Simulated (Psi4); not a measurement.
# B3LYP/6-311++G(3df,3pd) (density fitting, sweep point 9) run of BCl2F (SMILES FB(Cl)Cl)

Aim: the energy change on altering one bond length of BCl2F at B3LYP/6-311++G(3df,3pd) (density fitting, sweep point 9), from 2 runs. 

The results are computed with Psi4 1.11.

**1. The structure to begin with**

BCl2F has 4 atoms, charge 0, and is taken as a singlet. As SMILES, `FB(Cl)Cl`. The coordinates come from a PBE0-D4/def2-TZVP relaxation.

Bond lengths: F1–B2 1.310 Å, B2–Cl3 1.739 Å, B2–Cl4 1.739 Å. Angles: F1–B2–Cl3 119.3°, F1–B2–Cl4 119.3°, Cl3–B2–Cl4 121.5°.

**2. A single-point energy at B3LYP/6-311++G(3df,3pd) (density fitting, sweep point 9)**

Input file calc.dat:

```
memory 1600 MB

molecule {
  0 1
  F      0.114370    -1.165320    -0.781190
  B      0.007910    -0.080610    -0.054040
  Cl    -1.549540     0.373780     0.571420
  Cl     1.427260     0.872140     0.263810
  symmetry c1
}

set basis 6-311++G(3df,3pd)
set puream true
set scf_type df
set dft_radial_points 99
set dft_spherical_points 590

energy("b3lyp")
```

The run is started by

```console
$ psi4 -i calc.dat -o calc.out -n 1
```

calc.out:

```text
[...]
  Running in c1 symmetry.
[...]
  Nuclear repulsion =  181.669072785720459
[...]
  Multiplicity = 1
[...]
  Nalpha       = 24
  Nbeta        = 24
[...]
    Number of basis functions: 172
[...]
   @DF-RKS iter   1: -1045.24719745146172   -1.55443e-01   3.07219e-03 DIIS/ADIIS
[...]
   @DF-RKS iter   8: -1045.34414203781944   -3.19617e-08   3.95832e-07 DIIS
[...]
    Orbital Energies [Eh]
    ---------------------
    Doubly Occupied:
       1A   -101.575932     2A   -101.575932     3A    -24.725715
       4A     -9.492239     5A     -9.492236     6A     -7.253661
       7A     -7.253660     8A     -7.249198     9A     -7.249198
      10A     -7.247489    11A     -7.247489    12A     -6.904740
      13A     -1.261208    14A     -0.885310    15A     -0.855694
      16A     -0.595691    17A     -0.520074    18A     -0.507545
      19A     -0.503389    20A     -0.413594    21A     -0.386118
      22A     -0.371550    23A     -0.354846    24A     -0.337558
[...]
  @DF-RKS Final Energy: -1045.34414203781944
   => Energetics <=
    Nuclear Repulsion Energy =            181.6690727857204593
    One-Electron Energy =               -1804.7117506132644849
    Two-Electron Energy =                 634.9920197480764728
    DFT Exchange-Correlation Energy =     -57.2934839583518567
    Empirical Dispersion Energy =           0.0000000000000000
    VV10 Nonlocal Energy =                  0.0000000000000000
    Total Energy =                      -1045.3441420378194380
[...]
 Multipole Moments:
 ------------------------------------------------------------------------------------
     Multipole            Electronic (a.u.)      Nuclear  (a.u.)        Total (a.u.)
 ------------------------------------------------------------------------------------
 L = 1.  Multiply by 2.5417464519 to convert [e a0] to [Debye]
 Dipole X            :          0.0691260           -0.0786930           -0.0095670
 Dipole Y            :         -0.7043477            0.8018151            0.0974674
 Dipole Z            :         -0.4721779            0.5375133            0.0653355
 Magnitude           :                                                    0.1177291
[...]
```

Run time: 13 s. Hardware: 1 thread of Intel Xeon at 2.70GHz, shared host; peak memory 1.2 GiB.

**3. The distorted shape**

Input file input.inp:

```
memory 1.6 GB

molecule geom {
  0 1
  F     -0.595344    -1.641721    -0.940124
  B     -0.701804    -0.557011    -0.212974
  Cl    -2.259254    -0.102621     0.412486
  Cl     1.427260     0.872140     0.263810
  symmetry c1
}

set globals {
  basis                6-311++G(3df,3pd)
  puream               true
  scf_type             df
  dft_radial_points    99
  dft_spherical_points 590
}

e, wfn = energy('b3lyp', return_wfn=True)
```

The run is started by

```console
$ psi4 input.inp input.out -n 1
```

input.out:

```text
[...]
  Running in c1 symmetry.
[...]
  Nuclear repulsion =  155.548784422842260
[...]
  Multiplicity = 1
[...]
  Nalpha       = 24
  Nbeta        = 24
[...]
    Number of basis functions: 172
[...]
   @DF-RKS iter   1: -1045.13604888596001   -4.16899e-01   3.04769e-03 ADIIS/DIIS
[...]
   @DF-RKS iter   9: -1045.24416488246334   -1.73651e-07   5.07672e-07 DIIS
[...]
    Orbital Energies [Eh]
    ---------------------
    Doubly Occupied:
       1A   -101.624865     2A   -101.535754     3A    -24.780540
       4A     -9.539587     5A     -9.445428     6A     -7.301611
       7A     -7.296354     8A     -7.294738     9A     -7.209426
      10A     -7.201238    11A     -7.200889    12A     -6.977583
      13A     -1.308316    14A     -0.911568    15A     -0.770507
      16A     -0.639750    17A     -0.555983    18A     -0.548241
      19A     -0.511393    20A     -0.409623    21A     -0.400728
      22A     -0.339880    23A     -0.300803    24A     -0.299259
[...]
  @DF-RKS Final Energy: -1045.24416488246334
   => Energetics <=
    Nuclear Repulsion Energy =            155.5487844228422603
    One-Electron Energy =               -1752.0813015982162142
    Two-Electron Energy =                 608.4346431593759235
    DFT Exchange-Correlation Energy =     -57.1462908664653568
    Empirical Dispersion Energy =           0.0000000000000000
    VV10 Nonlocal Energy =                  0.0000000000000000
    Total Energy =                      -1045.2441648824633376
[...]
 Multipole Moments:
 ------------------------------------------------------------------------------------
     Multipole            Electronic (a.u.)      Nuclear  (a.u.)        Total (a.u.)
 ------------------------------------------------------------------------------------
 L = 1.  Multiply by 2.5417464519 to convert [e a0] to [Debye]
 Dipole X            :         -1.4924577            0.1972966           -1.2951611
 Dipole Y            :         -1.5812863            0.9870752           -0.5942110
 Dipole Z            :         -0.7106177            0.5993187           -0.1112990
 Magnitude           :                                                    1.4293063
[...]
```

Run time: 14 s. Hardware: 1 thread of Intel Xeon at 2.70GHz, shared host; peak memory 1.1 GiB.

**4. What came out**

At B3LYP/6-311++G(3df,3pd) (density fitting, sweep point 9):

```
                                                          quantity           value
                                         first shape: total energy  -1045.34414 Eh
                                        first shape: dipole moment          0.30 D
                                          first shape: HOMO energy        -9.19 eV
                                          first shape: LUMO energy        -1.35 eV
                                        first shape: HOMO–LUMO gap         7.83 eV
                                     distorted shape: total energy  -1045.24416 Eh
                                    distorted shape: dipole moment          3.63 D
                                      distorted shape: HOMO energy        -8.14 eV
                                      distorted shape: LUMO energy        -3.89 eV
                                    distorted shape: HOMO–LUMO gap         4.26 eV
energy change with the B2–Cl4 bond stretched from 1.739 to 2.608 Å        2.721 eV
```

**Reading.** With the B2–Cl4 bond stretched from 1.739 to 2.608 Å the energy rises by 2.72 eV (63 kcal/mol). The first shape isn't relaxed at this level, so the change isn't measured from a minimum.
